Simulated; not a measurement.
**CASSCF(2,2)/STO-3G (sfX2C, accuracy low) run of Cl2H2NNbS (SMILES [NH2][Nb](=[S])([Cl])[Cl])**

Aim: the energy difference between two shapes of Cl2H2NNbS at CASSCF(2,2)/STO-3G (sfX2C, accuracy low), from 2 runs. 

Program for the calculation: unnamed code.

## Step 1: The molecule

The species is Cl2H2NNbS (7 atoms), typed as a singlet with charge 0. As SMILES, `[NH2][Nb](=[S])([Cl])[Cl]`. The coordinates come from a PBE0-D4/def2-TZVP relaxation.

Bond lengths: N1–Nb2 1.931 Å, Nb2–S3 2.125 Å, Nb2–Cl4 2.286 Å, Nb2–Cl5 2.286 Å, N1–H6 1.013 Å, N1–H7 1.009 Å. Angles: N1–Nb2–S3 104.7°, N1–Nb2–Cl4 109.5°, N1–Nb2–Cl5 109.5°, S3–Nb2–Cl4 111.0°, S3–Nb2–Cl5 111.0°, Cl4–Nb2–Cl5 111.0°, Nb2–N1–H6 121.8°, Nb2–N1–H7 127.0°, H6–N1–H7 111.2°.

## Step 2: A single-point energy at CASSCF(2,2)/STO-3G (sfX2C, accuracy low)

The input, molecule.yaml:

```yaml
crystal:
  periodic: [false, false, false]
  atoms:
    - {symbol: "N", position_ang: [-0.646400, 0.542000, 0.883600]}
    - {symbol: Nb, position_ang: [0.387600, -0.331300, -0.493500]}
    - {symbol: S, position_ang: [1.662100, -1.667900, 0.556800]}
    - {symbol: Cl, position_ang: [-1.014700, -1.468900, -1.895500]}
    - {symbol: Cl, position_ang: [1.603500, 1.228400, -1.640300]}
    - {symbol: H, position_ang: [-1.345700, 1.241700, 0.664100]}
    - {symbol: H, position_ang: [-0.585300, 0.388000, 1.879100]}
basis:
  gaussian:
    orbitals: STO-3G
correlation:
  active_space:
    window: {electrons: 2, orbitals: 2}
output:
  orbitals: {seedname: orbitals}
accuracy: low
hamiltonian:
  pseudopotentials:
    relativity: scalar
total_charge: 0
```

Launch:

```bash
dft run molecule.yaml --threads 1 --pin off --max-ram 2610MiB --events-out events.jsonl --progress --plain --runs-dir runs
```

The log of the run:

```text
Warning: RAYON_NUM_THREADS=1 ignored (pool sized by the plan → 1); use --threads N
Functional definition: HF
  name "HF"
  exchange = exact_x
  correlation = 0
726 factors; integrals over basis functions are off by at most 1.2e-4 eV
mean field evaluation 1: about -139409.5867 eV, gradient 4.8e1 eV
mean field evaluation 2: about -139409.6620 eV, gradient 4.8e1 eV
mean field evaluation 4: about -139418.2049 eV, gradient 3.5e0 eV
mean field evaluation 8: about -139418.2641 eV, gradient 1.3e-1 eV
mean field -139418.26428542 eV, -5123.5267113955 hartree, gradient 5.3e-6 eV, S^2 0.000000; 0 other end points of the search recorded, 0 dependent functions left out
reference -139418.26428542 eV, -5123.5267113955 hartree; 50, 50 occupied and 11, 11 virtual orbitals, 726 factors
state -139419.05229043 eV, -5123.5556700455 hartree
Total energy: -139419.05229043 eV, -5123.5556700455 hartree
Relativity: scalar
```

It took 15 s on 1 thread of Arm Neoverse V2, shared host; peak memory 0.21 GiB.

## Step 3: The distorted shape at the same level

The input, molecule.yaml:

```yaml
crystal:
  periodic: [false, false, false]
  atoms:
    - {symbol: "N", position_ang: [-0.626272, 0.533306, 0.890009]}
    - {symbol: Nb, position_ang: [0.369586, -0.381005, -0.521442]}
    - {symbol: S, position_ang: [1.683936, -1.657650, 0.570389]}
    - {symbol: Cl, position_ang: [-1.036847, -1.480187, -1.853981]}
    - {symbol: Cl, position_ang: [1.556666, 1.229585, -1.647736]}
    - {symbol: H, position_ang: [-1.360363, 1.215220, 0.689970]}
    - {symbol: H, position_ang: [-0.582817, 0.360289, 1.882901]}
basis:
  gaussian:
    orbitals: STO-3G
correlation:
  active_space:
    window: {electrons: 2, orbitals: 2}
output:
  orbitals: {seedname: orbitals}
accuracy: low
hamiltonian:
  pseudopotentials:
    relativity: scalar
total_charge: 0
```

Launch:

```bash
dft run molecule.yaml --threads 1 --pin off --max-ram 2610MiB --events-out events.jsonl --progress --plain --runs-dir runs
```

The log of the run:

```text
Warning: RAYON_NUM_THREADS=1 ignored (pool sized by the plan → 1); use --threads N
[... 4 set-up lines as earlier in the session ...]
726 factors; integrals over basis functions are off by at most 1.2e-4 eV
mean field evaluation 1: about -139409.3389 eV, gradient 4.8e1 eV
mean field evaluation 2: about -139409.4146 eV, gradient 4.8e1 eV
mean field evaluation 4: about -139418.0783 eV, gradient 3.5e0 eV
mean field evaluation 8: about -139418.1405 eV, gradient 1.4e-1 eV
mean field -139418.14079143 eV, -5123.5221730751 hartree, gradient 2.8e-6 eV, S^2 0.000000; 0 other end points of the search recorded, 0 dependent functions left out
reference -139418.14079143 eV, -5123.5221730751 hartree; 50, 50 occupied and 11, 11 virtual orbitals, 726 factors
state -139418.96998275 eV, -5123.5526452941 hartree
Total energy: -139418.96998275 eV, -5123.5526452941 hartree
Relativity: scalar
```

Run time: 11 s. Hardware: 1 thread of Arm Neoverse V2, shared host; peak memory 0.21 GiB.

## Step 4: Summary of results

Level: CASSCF(2,2)/STO-3G (sfX2C, accuracy low).

| quantity | value |
| --- | --- |
| first shape: total energy | -5123.55567 Eh |
| distorted shape: total energy | -5123.55265 Eh |
| energy change with the atoms displaced | 0.082 eV |

In words: With the atoms displaced the energy rises by 0.08 eV (1.9 kcal/mol). The first shape isn't relaxed at this level, so the change isn't measured from a minimum. The accuracy setting (first shape) is loose, so the last digits carry no meaning. The basis (first shape) was contracted for non-relativistic atoms, which limits what the relativistic Hamiltonian can do in the core. The accuracy setting (distorted shape) is loose, so the last digits carry no meaning. The basis (distorted shape) was contracted for non-relativistic atoms, which limits what the relativistic Hamiltonian can do in the core.
